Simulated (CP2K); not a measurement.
**PM6 run of C3H9NSi (SMILES CC1[SiH2]N1C)**

What is the energy difference between two shapes of C3H9NSi at PM6? 

The results are computed with CP2K 2026.2.

3 further runs of the same task are left out: 3 set aside as unsound or not needed.

### Step 1. The molecule

C3H9NSi: 14 atoms, total charge 0, spin state singlet. As SMILES, `CC1[SiH2]N1C`. The shape comes from a force field and isn't a relaxed structure.

Bond lengths: C1–C2 1.421 Å, C2–Si3 1.846 Å, C2–N4 1.494 Å, Si3–N4 1.736 Å, N4–C5 1.387 Å, C1–H6 1.154 Å, C1–H7 1.105 Å, C1–H8 1.080 Å, C2–H9 1.043 Å, Si3–H10 1.505 Å, Si3–H11 1.498 Å, C5–H12 1.070 Å, C5–H13 1.130 Å, C5–H14 1.104 Å. Some angles: C1–C2–Si3 118.0°, C1–C2–N4 121.3°, Si3–C2–N4 61.6°, C2–Si3–N4 49.2°, C2–N4–Si3 69.2°, C2–N4–C5 114.6°, Si3–N4–C5 129.3°, C1–C2–H9 114.5°, Si3–C2–H9 114.9°, N4–C2–H9 116.4°.

### Step 2. The energy at PM6

calc.inp

```
&FORCE_EVAL
    METHOD QUICKSTEP
    &DFT
        CHARGE 0
        MULTIPLICITY 1
        &QS
            METHOD PM6
            EPS_DEFAULT 1.0E-10
            &SE
                &COULOMB
                    CUTOFF [angstrom] 50
                    RC_RANGE [angstrom] 0
                &END COULOMB
                &EXCHANGE
                    CUTOFF [angstrom] 50
                    RC_RANGE [angstrom] 0
                &END EXCHANGE
            &END SE
        &END QS
        &POISSON
            PERIODIC NONE
            POISSON_SOLVER ANALYTIC
        &END POISSON
        &SCF
            SCF_GUESS ATOMIC
            EPS_SCF 1.0E-07
            MAX_SCF 50
            &OT ON
                MINIMIZER CG
                PRECONDITIONER FULL_ALL
            &END OT
            &OUTER_SCF
                EPS_SCF 1.0E-07
                MAX_SCF 5
            &END OUTER_SCF
        &END SCF
        &PRINT
            &MOMENTS
                PERIODIC F
                REFERENCE COM
                MAX_MOMENT 1
            &END MOMENTS
            &MO_CUBES
                NLUMO 5
                NHOMO -1
                WRITE_CUBE F
            &END MO_CUBES
            &HIRSHFELD OFF
            &END HIRSHFELD
        &END PRINT
    &END DFT
    &SUBSYS
        &CELL
            ABC [angstrom] 20.9 20 19.4
            PERIODIC NONE
        &END CELL
        &COORD
            C      8.730550    10.914150     8.978950
            C     10.007750    10.291050     8.962650
            Si    10.303050     8.889750    10.127150
            N     10.981350    10.487150    10.078350
            C     12.245450    10.894050     9.676550
            H      8.755850    11.950150     8.472350
            H      8.311150    11.132050     9.978250
            H      7.991050    10.378950     8.402650
            H     10.414050    10.163150     8.010750
            H     11.508850     8.009750     9.935750
            H      9.504550     8.770450    11.389250
            H     12.674750    10.351750     8.860350
            H     12.185750    11.990250     9.410850
            H     12.908950    10.795750    10.553850
        &END COORD
    &END SUBSYS
&END FORCE_EVAL
&GLOBAL
    PROJECT calc
    RUN_TYPE ENERGY
    PRINT_LEVEL MEDIUM
&END GLOBAL
```

Launch:

```console
$ OMP_NUM_THREADS=1 cp2k.psmp -i calc.inp -o calc.out
```

Output:

```text
CP2K| version string:                                       CP2K version 2026.2
[...]
 GLOBAL| Method name                                                        CP2K
[...]
 GLOBAL| Run type                                                         ENERGY
[...]
                             - Atoms:                                         14
[...]
                             - Spherical basis functions:                     34
[...]
 Number of electrons:                                                         30
[...]
     1 OT CG       0.15E+00    0.0     0.26735183       -20.4497446497 -2.04E+01
[...]
    10 OT CG       0.45E+00    0.0     0.00000007       -27.2035168681 -6.51E-12
  *** SCF run converged in    10 steps ***
  Core-core repulsion energy [eV]:                           2278.48571009550824
  Core Hamiltonian energy [eV]:                             -1168.96199069461386
  Two-electron integral energy [eV]:                        -3699.53811829307551
  Electronic energy [eV]:                                   -3018.73104984115162
  Total energy [eV]:                                         -740.24533974564338
  Atomic reference energy [eV]:                               742.37313325659011
  Heat of formation [kcal/mol]:                                49.06808792324856
[...]
 SE_DIPOLE| Moment [Debye]          0.30093915       1.82670686       1.13126284
 SE_DIPOLE| Derivative [a.u.]       0.00000000       0.00000000       0.00000000
 *** WARNING in qs_scf_post_se.F:140 :: Printing of MO cube files not ***
 *** implemented for Semi-Empirical method.                           ***
 ENERGY| Total FORCE_EVAL ( QS ) energy [hartree]            -27.203516868080527
[...]
```

Wall time 1.4 s (1 thread of Arm Neoverse N1, shared host); peak memory 0.14 GiB.

### Step 3. The distorted shape

run.inp

```
&global
  project run
  run_type ENERGY
  print_level MEDIUM
&end global

&force_eval
  method QUICKSTEP
  &dft
    &qs
      method PM6
      eps_default 1.0E-10
      &se
        &coulomb
          cutoff [angstrom] 50
          rc_range [angstrom] 0
        &end coulomb
        &exchange
          cutoff [angstrom] 50
          rc_range [angstrom] 0
        &end exchange
      &end se
    &end qs
    &poisson
      periodic NONE
      poisson_solver ANALYTIC
    &end poisson
    &scf
      scf_guess ATOMIC
      eps_scf 1.0E-07
      max_scf 50
      &ot
        minimizer CG
        preconditioner FULL_ALL
      &end ot
      &outer_scf
        eps_scf 1.0E-07
        max_scf 5
      &end outer_scf
    &end scf
    &print
      &moments
        periodic F
        reference COM
        max_moment 1
      &end moments
      &mo_cubes
        nlumo 5
        nhomo -1
        write_cube F
      &end mo_cubes
      &hirshfeld OFF
      &end hirshfeld
    &end print
  &end dft
  &subsys
    &cell
      abc 21 20.1 19.4
      periodic NONE
    &end cell
    &coord
      C      8.777327    11.037922     8.906814
      C     10.054668    10.375745     8.951794
      Si    10.459622     8.978152    10.272188
      N     10.945625    10.439920    10.134648
      C     12.278391    10.890348     9.755448
      H      8.907369    11.888518     8.551926
      H      8.392468    11.202704     9.976652
      H      8.010310    10.479357     8.336254
      H     10.419921    10.023446     8.013706
      H     11.644261     8.024891     9.887836
      H      9.617058     8.765810    11.386294
      H     12.764119    10.423494     8.953381
      H     12.326626    12.075110     9.581668
      H     12.989690    10.964628    10.672748
    &end coord
  &end subsys
&end force_eval
```

Launch:

```console
$ OMP_NUM_THREADS=1 cp2k.psmp -i run.inp > run.out 2>&1
```

Output:

```text
CP2K| version string:                                       CP2K version 2026.2
[...]
 GLOBAL| Method name                                                        CP2K
[...]
 GLOBAL| Run type                                                         ENERGY
[...]
                             - Atoms:                                         14
[...]
                             - Spherical basis functions:                     34
[...]
 Number of electrons:                                                         30
[...]
     1 OT CG       0.15E+00    0.0     0.26253702       -20.3893835156 -2.04E+01
[...]
    11 OT CG       0.41E+00    0.0     0.00000003       -27.1571186912 -1.76E-12
  *** SCF run converged in    11 steps ***
  Core-core repulsion energy [eV]:                           2271.17853989365040
  Core Hamiltonian energy [eV]:                             -1169.20733421001751
  Two-electron integral energy [eV]:                        -3681.90797365449680
  Electronic energy [eV]:                                   -3010.16132103726568
  Total energy [eV]:                                         -738.98278114361551
  Atomic reference energy [eV]:                               742.37313325659011
  Heat of formation [kcal/mol]:                                78.18338326268660
[...]
 SE_DIPOLE| Moment [Debye]         -0.75142169       1.02818017       0.22625994
 SE_DIPOLE| Derivative [a.u.]       0.00000000       0.00000000       0.00000000
 *** WARNING in qs_scf_post_se.F:140 :: Printing of MO cube files not ***
 *** implemented for Semi-Empirical method.                           ***
 ENERGY| Total FORCE_EVAL ( QS ) energy [hartree]            -27.157118691174738
[...]
```

Run time: 1.4 s. Hardware: 1 thread of Arm Neoverse N1, shared host; peak memory 0.14 GiB.

### Step 4. What came out

Level: PM6.

```
                              quantity          value
             first shape: total energy   -27.20352 Eh
            first shape: dipole moment         2.17 D
        first shape: heat of formation  49.1 kcal/mol
         distorted shape: total energy   -27.15712 Eh
        distorted shape: dipole moment         1.29 D
    distorted shape: heat of formation  78.2 kcal/mol
energy change with the atoms displaced       1.263 eV
```

What this shows: With the atoms displaced the energy rises by 1.26 eV (122 kJ/mol). The first shape isn't relaxed at this level, so the change isn't measured from a minimum.
